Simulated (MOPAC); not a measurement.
# BNH3SeF (SMILES NB(F)[SeH]) at PM6-DH+ (COSMO acetone), part 2 of 2

MOPAC 23.2.5. The steps go on from the part before.

## 3. The doublet cation

The input, mol.xyz:

```xyz
7
BFH3NSe properties
N     -0.313330     0.698060     0.609900
B      0.186780    -0.555510     0.301640
F      0.433620    -1.412170     1.284770
Se     0.561720    -1.160630    -1.507970
H     -0.531180     1.410320    -0.063810
H     -0.493660     0.975120     1.559900
H      0.156060     0.044800    -2.184430
```

The input, run.mop:

```
PM6-DH+ 1SCF UHF MULLIK VECTORS CHARGE=1 EPS=20.5 AUX(PRECISION=6) T=10M THREADS=1
BFH3NSe properties

N  -0.31333 1  0.69806 1  0.60990 1
B   0.18678 1 -0.55551 1  0.30164 1
F   0.43362 1 -1.41217 1  1.28477 1
Se  0.56172 1 -1.16063 1 -1.50797 1
H  -0.53118 1  1.41032 1 -0.06381 1
H  -0.49366 1  0.97512 1  1.55990 1
H   0.15606 1  0.04480 1 -2.18443 1
```

Command:

```bash
$ obabel mol.xyz -omop -xk "PM6-DH+ 1SCF UHF MULLIK VECTORS CHARGE=1 EPS=20.5 AUX(PRECISION=6) T=10M THREADS=1" -O run.mop
$ mopac run.mop
```

run.out:

```text
MOPAC v23.2.5
PM6-DH+ CALCULATION RESULTS

 *  PM6-DH+    - CORRECT DISPERSION AND HYDROGEN BOND TERMS USING PM6-DH+
 *  UHF        - UNRESTRICTED HARTREE-FOCK CALCULATION
 *
 *
 *
 *                 CHARGE ON SYSTEM = +1
 *
 *
 *
 *  EPS=20.5   - USE COSMO IMPLICIT SOLVATION MODEL
 *  1SCF       - DO 1 SCF AND THEN STOP
 *  THREADS=1  - MULTI-THREADING NOT USED
 *  AUX        - OUTPUT AUXILIARY INFORMATION
 *  VECTORS    - FINAL EIGENVECTORS TO BE PRINTED
 *  MULLIK     - THE MULLIKEN ANALYSIS TO BE PERFORMED
PM6-DH+ 1SCF UHF MULLIK VECTORS CHARGE=1 EPS=20.5 AUX(PRECISION=6) T=10M THREADS=1
 BFH3NSe properties

   ATOM   CHEMICAL          X               Y               Z
  NUMBER   SYMBOL      (ANGSTROMS)     (ANGSTROMS)     (ANGSTROMS)

     1       N         -0.31333000  *   0.69806000  *   0.60990000  *
     2       B          0.18678000  *  -0.55551000  *   0.30164000  *
     3       F          0.43362000  *  -1.41217000  *   1.28477000  *
     4      Se          0.56172000  *  -1.16063000  *  -1.50797000  *
     5       H         -0.53118000  *   1.41032000  *  -0.06381000  *
     6       H         -0.49366000  *   0.97512000  *   1.55990000  *
     7       H          0.15606000  *   0.04480000  *  -2.18443000  *

          CARTESIAN COORDINATES

    NO.       ATOM           X           Y           Z

     1         N         -0.3133      0.6981      0.6099
     2         B          0.1868     -0.5555      0.3016
     3         F          0.4336     -1.4122      1.2848
     4        Se          0.5617     -1.1606     -1.5080
     5         H         -0.5312      1.4103     -0.0638
     6         H         -0.4937      0.9751      1.5599
     7         H          0.1561      0.0448     -2.1844

 "Third-Generation Hydrogen-Bonding Corrections for Semiempirical QM Methods and Force Fields"

           Empirical Formula: H3 N B F Se  =     7 atoms

      MOLECULAR POINT GROUP   :   Cs

          UHF CALCULATION, NO. OF ALPHA ELECTRONS =   12
                           NO. OF BETA  ELECTRONS =   11

          *********************************************
          *                                           *
          *                 WARNING                   *
          *                                           *
          *********************************************

          Dispersion parameters missing for Selenium

          *********************************************
          *                                           *
          *              END OF WARNING               *
          *                                           *
          *********************************************

 -------------------------------------------------------------------------------
 PM6-DH+ 1SCF UHF MULLIK VECTORS CHARGE=1 EPS=20.5 AUX(PRECISION=6) T=10M THREADS=1
 BFH3NSe properties

     1SCF WAS SPECIFIED, SO BFGS WAS NOT USED
     SCF FIELD WAS ACHIEVED

                              PM6-DH+ CALCULATION

          FINAL HEAT OF FORMATION =        259.18337 KCAL/MOL =    1084.42323 KJ/MOL
          VAN DER WAALS AREA      =        107.59 SQUARE ANGSTROMS

          DIELECTRIC ENERGY       =         -2.89466 EV
          COSMO AREA              =        107.59 SQUARE ANGSTROMS
          COSMO VOLUME            =         92.77 CUBIC ANGSTROMS

          IONIZATION POTENTIAL    =         10.726548 EV
          ALPHA SOMO LUMO (EV)    =        -10.727 -0.925
          BETA  SOMO LUMO (EV)    =        -11.144 -3.219
          NO. OF ALPHA ELECTRONS  =         12
          NO. OF BETA  ELECTRONS  =         11
          MOLECULAR WEIGHT        =        125.7988         POINT GROUP:  Cs

          MOLECULAR DIMENSIONS (Angstroms)

            Atom       Atom       Distance
            H     7    H     6     3.91250
            H     5    F     3     3.24115
            F     3   Se     4     0.00228

          SCF CALCULATIONS        =          2

          WALL-CLOCK TIME         =      0.023 SECONDS
          COMPUTATION TIME        =      0.015 SECONDS

   ATOM   CHEMICAL          X               Y               Z
  NUMBER   SYMBOL      (ANGSTROMS)     (ANGSTROMS)     (ANGSTROMS)

     1       N         -0.31333000  *   0.69806000  *   0.60990000  *
     2       B          0.18678000  *  -0.55551000  *   0.30164000  *
     3       F          0.43362000  *  -1.41217000  *   1.28477000  *
     4      Se          0.56172000  *  -1.16063000  *  -1.50797000  *
     5       H         -0.53118000  *   1.41032000  *  -0.06381000  *
     6       H         -0.49366000  *   0.97512000  *   1.55990000  *
     7       H          0.15606000  *   0.04480000  *  -2.18443000  *

                             CARTESIAN COORDINATES

   1    N       -0.313330000     0.698060000     0.609900000
   2    B        0.186780000    -0.555510000     0.301640000
   3    F        0.433620000    -1.412170000     1.284770000
   4   Se        0.561720000    -1.160630000    -1.507970000
   5    H       -0.531180000     1.410320000    -0.063810000
   6    H       -0.493660000     0.975120000     1.559900000
   7    H        0.156060000     0.044800000    -2.184430000

           Empirical Formula: H3 N B F Se  =     7 atoms

      MOLECULAR POINT GROUP   :   Cs

          ALPHA EIGENVECTORS

   Root No.       4         5         6         7         8         9        10        11

                 4 a'      5 a'      6 a'      1 a"      7 a'      8 a'      9 a'      2 a"

               -19.310   -18.088   -17.254   -16.543   -15.481   -13.987   -12.132   -12.018

  S   N    1   -0.0390   -0.0057   -0.0063    0.0001   -0.0688   -0.0389   -0.0943    0.0002
  Px  N    1    0.1797   -0.0722    0.1194    0.1285   -0.1348   -0.0267   -0.0763    0.6746
  Py  N    1   -0.4900    0.0456   -0.2893    0.0484    0.3998    0.0609    0.1617    0.2562
  Pz  N    1    0.0820    0.6952   -0.1215    0.0101   -0.2187    0.0406    0.2078    0.0529
  S   B    2    0.5232   -0.2044   -0.0857   -0.0001   -0.0183   -0.0070    0.1934   -0.0004
  Px  B    2   -0.0180    0.0130   -0.1381    0.2492    0.0765    0.0113    0.0818    0.3214
  Py  B    2    0.0120   -0.0820    0.3537    0.0949   -0.2346   -0.0491   -0.1331    0.1220
  Pz  B    2    0.1699    0.2291    0.0460    0.0197    0.1578    0.0884   -0.3855    0.0260
  S   F    3   -0.1257   -0.0322    0.0733    0.0001   -0.0628   -0.0149    0.0093   -0.0000
  Px  F    3   -0.1258   -0.0775   -0.1502    0.8855   -0.2682   -0.0009   -0.0507   -0.2350
  Py  F    3    0.3956    0.1841    0.2400    0.3357    0.7020    0.0603    0.0637   -0.0890
  Pz  F    3   -0.3041    0.0977    0.7358    0.0710    0.0304   -0.2693    0.3281   -0.0194
  S  Se    4   -0.1282    0.2156   -0.0194    0.0000    0.0503   -0.2465   -0.1441    0.0001
  Px Se    4   -0.0105    0.0527   -0.0273    0.0817    0.0333   -0.1847   -0.1876    0.5055
  Py Se    4   -0.0084   -0.1016    0.1166    0.0311   -0.0853    0.5690    0.3674    0.1925
  Pz Se    4    0.1730   -0.1762   -0.2135    0.0066   -0.0099   -0.4114    0.5943    0.0393
  S   H    5   -0.2832   -0.2723   -0.1034   -0.0002    0.3094    0.0233   -0.0273    0.0000
  S   H    6   -0.0669    0.4391   -0.1455   -0.0001   -0.0695    0.0323    0.1976   -0.0002
  S   H    7   -0.0664   -0.0071    0.1201   -0.0000   -0.0452    0.5623    0.0855    0.0004

   Root No.      12        13        14        15        16        17        18        19

                 3 a"     10 a'      4 a"     11 a'     12 a'     13 a'     14 a'     15 a'

               -10.727    -0.925     1.073     1.634     2.537     3.392     5.564     6.660

  S   N    1   -0.0003   -0.1239   -0.0000    0.1833   -0.3547   -0.2600    0.1621    0.0019
  Px  N    1   -0.5226   -0.0523   -0.3530    0.0452   -0.0410   -0.0048   -0.2151    0.0177
  Py  N    1   -0.1983    0.1291   -0.1343   -0.1133    0.0978    0.0209    0.5344   -0.1704
  Pz  N    1   -0.0409    0.0465   -0.0278   -0.0219    0.0557   -0.0395    0.1520    0.5976
  S   B    2    0.0003    0.6102    0.0001   -0.2060    0.2792   -0.1539    0.1762   -0.0386
  Px  B    2   -0.0875    0.0755    0.8345    0.0712   -0.1407   -0.1983   -0.1424   -0.0072
  Py  B    2   -0.0333   -0.1229    0.3163   -0.1860    0.2434    0.6061    0.3615    0.0579
  Pz  B    2   -0.0073   -0.3695    0.0664   -0.0276    0.6024   -0.3985    0.0679   -0.1869
  S   F    3    0.0000   -0.0273   -0.0001   -0.0025   -0.0749    0.1348    0.0206    0.0309
  Px  F    3    0.0296    0.0160   -0.1709   -0.0151    0.0791   -0.0651    0.0028   -0.0169
  Py  F    3    0.0112   -0.0822   -0.0650    0.0366   -0.2349    0.2397    0.0045    0.0550
  Pz  F    3    0.0026    0.1930   -0.0134    0.0187    0.1264   -0.3247   -0.0574   -0.0493
  S  Se    4   -0.0000   -0.0523   -0.0002   -0.0649   -0.0013   -0.0083    0.0015   -0.0021
  Px Se    4    0.7660    0.1628   -0.1384    0.1495    0.0157    0.0538    0.0041    0.0062
  Py Se    4    0.2925   -0.3302   -0.0538   -0.4536   -0.0895   -0.1535   -0.0234   -0.0112
  Pz Se    4    0.0616   -0.4640   -0.0109    0.2951    0.2306    0.0569    0.0603   -0.0247
  S   H    5    0.0001    0.0358    0.0003   -0.1039    0.3618    0.0911   -0.4561    0.5362
  S   H    6    0.0003    0.1148   -0.0001   -0.1098    0.1329    0.3249   -0.4627   -0.5276
  S   H    7    0.0004    0.1427    0.0014    0.7239    0.2168    0.1109    0.0460   -0.0159

           BETA EIGENVECTORS

   Root No.       4         5         6         7         8         9        10        11

                 4 a'      5 a'      6 a'      1 a"      7 a'      8 a'      9 a'      2 a"

               -19.004   -17.599   -17.221   -16.519   -15.436   -13.445   -11.650   -11.144

  S   N    1    0.0077   -0.0206   -0.0054    0.0001   -0.0722   -0.0208   -0.0995    0.0004
  Px  N    1   -0.0862   -0.0706    0.1222    0.1125   -0.1393   -0.0050   -0.0749    0.8001
  Py  N    1    0.3001    0.0632   -0.2907    0.0423    0.4090    0.0124    0.1598    0.3037
  Pz  N    1   -0.3520    0.5909   -0.1496    0.0088   -0.2048   -0.0012    0.1971    0.0627
  S   B    2   -0.2136   -0.1881   -0.0778   -0.0001   -0.0233   -0.0395    0.2408   -0.0005
  Px  B    2    0.0158    0.0141   -0.1398    0.2472    0.0814   -0.0095    0.0883    0.3964
  Py  B    2    0.0171   -0.0643    0.3592    0.0942   -0.2469   -0.0041   -0.1442    0.1506
  Pz  B    2   -0.2819    0.1308    0.0422    0.0195    0.1543    0.1354   -0.4142    0.0321
  S   F    3    0.1016   -0.0105    0.0734    0.0001   -0.0630   -0.0105    0.0073    0.0000
  Px  F    3    0.1268   -0.0537   -0.1511    0.8907   -0.2666    0.0122   -0.0446   -0.2193
  Py  F    3   -0.3673    0.1132    0.2418    0.3377    0.6997    0.0284    0.0530   -0.0830
  Pz  F    3    0.1567    0.1355    0.7385    0.0714    0.0220   -0.2828    0.3025   -0.0181
  S  Se    4    0.5024    0.5275   -0.0543    0.0000    0.0739   -0.3763   -0.2456    0.0002
  Px Se    4   -0.0690   -0.0107   -0.0209    0.0471    0.0190   -0.1509   -0.1861    0.1546
  Py Se    4    0.1923    0.0666    0.0924    0.0179   -0.0453    0.4865    0.3786    0.0586
  Pz Se    4   -0.0556   -0.1857   -0.1789    0.0038   -0.0222   -0.4370    0.5212    0.0114
  S   H    5    0.3010   -0.2256   -0.0933   -0.0002    0.3116    0.0196   -0.0256   -0.0000
  S   H    6   -0.1445    0.3865   -0.1660   -0.0001   -0.0599   -0.0079    0.1957   -0.0003
  S   H    7    0.2415    0.1814    0.0971   -0.0000   -0.0076    0.5530    0.1293    0.0002

   Root No.      12        13        14        15        16        17        18        19

                 3 a"     10 a'      4 a"     11 a'     12 a'     13 a'     14 a'     15 a'

                -3.219    -0.741     1.255     1.687     2.577     3.364     5.602     6.698

  S   N    1   -0.0003   -0.1188    0.0001    0.1912   -0.3404   -0.2831    0.1675    0.0013
  Px  N    1   -0.2524   -0.0500   -0.3908    0.0468   -0.0416   -0.0101   -0.2166    0.0199
  Py  N    1   -0.0957    0.1251   -0.1488   -0.1163    0.0987    0.0333    0.5367   -0.1767
  Pz  N    1   -0.0198    0.0385   -0.0308   -0.0232    0.0592   -0.0329    0.1594    0.6010
  S   B    2    0.0003    0.5869    0.0001   -0.1947    0.2899   -0.1294    0.1742   -0.0406
  Px  B    2    0.1350    0.0685    0.7956    0.0762   -0.1245   -0.2059   -0.1388   -0.0055
  Py  B    2    0.0512   -0.1148    0.3013   -0.2030    0.1961    0.6178    0.3516    0.0528
  Pz  B    2    0.0105   -0.3215    0.0634   -0.0147    0.6252   -0.3567    0.0701   -0.1844
  S   F    3    0.0000   -0.0294   -0.0001   -0.0076   -0.0846    0.1285    0.0193    0.0301
  Px  F    3   -0.0525    0.0195   -0.1587   -0.0121    0.0835   -0.0602    0.0030   -0.0167
  Py  F    3   -0.0199   -0.0890   -0.0604    0.0258   -0.2520    0.2242    0.0034    0.0540
  Pz  F    3   -0.0041    0.1809   -0.0123    0.0336    0.1526   -0.3127   -0.0540   -0.0478
  S  Se    4    0.0000   -0.0557   -0.0002   -0.0744    0.0012   -0.0109    0.0020   -0.0023
  Px Se    4    0.8853    0.1782   -0.2414    0.1598    0.0085    0.0637    0.0036    0.0065
  Py Se    4    0.3375   -0.3601   -0.0935   -0.4843   -0.0739   -0.1853   -0.0231   -0.0115
  Pz Se    4    0.0707   -0.5155   -0.0190    0.3157    0.2460    0.0825    0.0652   -0.0262
  S   H    5    0.0001    0.0388    0.0002   -0.1029    0.3531    0.1109   -0.4504    0.5378
  S   H    6    0.0002    0.0999   -0.0002   -0.1154    0.1101    0.3230   -0.4695   -0.5215
  S   H    7    0.0005    0.1296    0.0017    0.6862    0.1907    0.1388    0.0442   -0.0151

              NET ATOMIC CHARGES AND DIPOLE CONTRIBUTIONS

  ATOM NO.   TYPE          CHARGE      No. of ELECS.   s-Pop       p-Pop
    1          N          -0.462891        5.4629     1.45659     4.00630
    2          B           0.362067        2.6379     0.93589     1.70205
    3          F          -0.285837        7.2858     1.94823     5.33761
    4         Se           0.673991        5.3260     1.98420     3.34181
    5          H           0.288069        0.7119     0.71193
    6          H           0.273060        0.7269     0.72694
    7          H           0.151541        0.8485     0.84846
 DIPOLE           X         Y         Z       TOTAL
 POINT-CHG.    -0.908     3.212    -3.919     5.148
 HYBRID        -0.339     0.813     0.376     0.957
 SUM           -1.248     4.025    -3.544     5.506

          ATOMIC ORBITAL ELECTRON POPULATIONS

     Atom    s        px        py        pz
    1  N   1.45659   1.55198   1.23720   1.21712
    2  B   0.93589   0.47451   0.59525   0.63229
    3  F   1.94823   1.92014   1.74263   1.67483
    4 Se   1.98420   1.02532   1.12271   1.19378
    5  H   0.71193
    6  H   0.72694
    7  H   0.84846

                    (SZ)    =    0.500000
                    (S**2)  =    0.766978

          ATOMIC ORBITAL SPIN POPULATIONS

    Atom   Total    s     px     py     pz
         Atomic
    1  N  0.1236  0.006  0.093  0.018  0.006
    2  B -0.1356 -0.034 -0.048 -0.016 -0.038
    3  F -0.0044 -0.000 -0.001  0.001 -0.005
    4 Se  1.0914  0.002  0.832  0.177  0.080
    5  H -0.0057 -0.006
    6  H -0.0088 -0.009
    7  H -0.0605 -0.061

           MULLIKEN POPULATION ANALYSIS

        MULLIKEN POPULATIONS AND CHARGES

      NO.  ATOM   POPULATION      CHARGE
        1    N     5.699887     -0.699887
        2    B     2.427901      0.572099
        3    F     7.311425     -0.311425
        4   Se     5.467571      0.532429
        5    H     0.645840      0.354160
        6    H     0.663275      0.336725
        7    H     0.784102      0.215898

 *                    *
 * JOB ENDED NORMALLY *
 *                    *

 TOTAL JOB TIME:             0.03 SECONDS

 == MOPAC DONE ==
```

It took 0.04 s on 1 thread of Arm Neoverse N1, shared host.

Atomic charges (e):

| atom | program's own | Mulliken |
| --- | --- | --- |
| N1 | -0.463 | -0.700 |
| B2 | +0.362 | +0.572 |
| F3 | -0.286 | -0.311 |
| Se4 | +0.674 | +0.532 |
| H5 | +0.288 | +0.354 |
| H6 | +0.273 | +0.337 |
| H7 | +0.152 | +0.216 |

## 4. What came out

This closing draws on all 2 parts.

At PM6-DH+ (COSMO acetone):

| quantity | value |
| --- | --- |
| singlet BNH3SeF: dipole moment | 4.67 D |
| singlet BNH3SeF: HOMO energy | -9.06 eV |
| singlet BNH3SeF: LUMO energy | -0.45 eV |
| singlet BNH3SeF: HOMO–LUMO gap | 8.61 eV |
| singlet BNH3SeF: heat of formation | 117.4 kcal/mol |
| doublet cation: HOMO energy (over α and β) | -10.73 eV |
| doublet cation: LUMO energy (over α and β) | -3.22 eV |
| doublet cation: heat of formation | 259.2 kcal/mol |
| doublet cation: ⟨S²⟩ | 0.767 |
| vertical ionisation energy (to the doublet cation) | 6.148 eV |

The vertical ionisation energy comes to 6.15 eV (593 kJ/mol). The continuum is in equilibrium with both charges, so this lies below a true vertical value in solution, where the slow polarisation stays frozen.
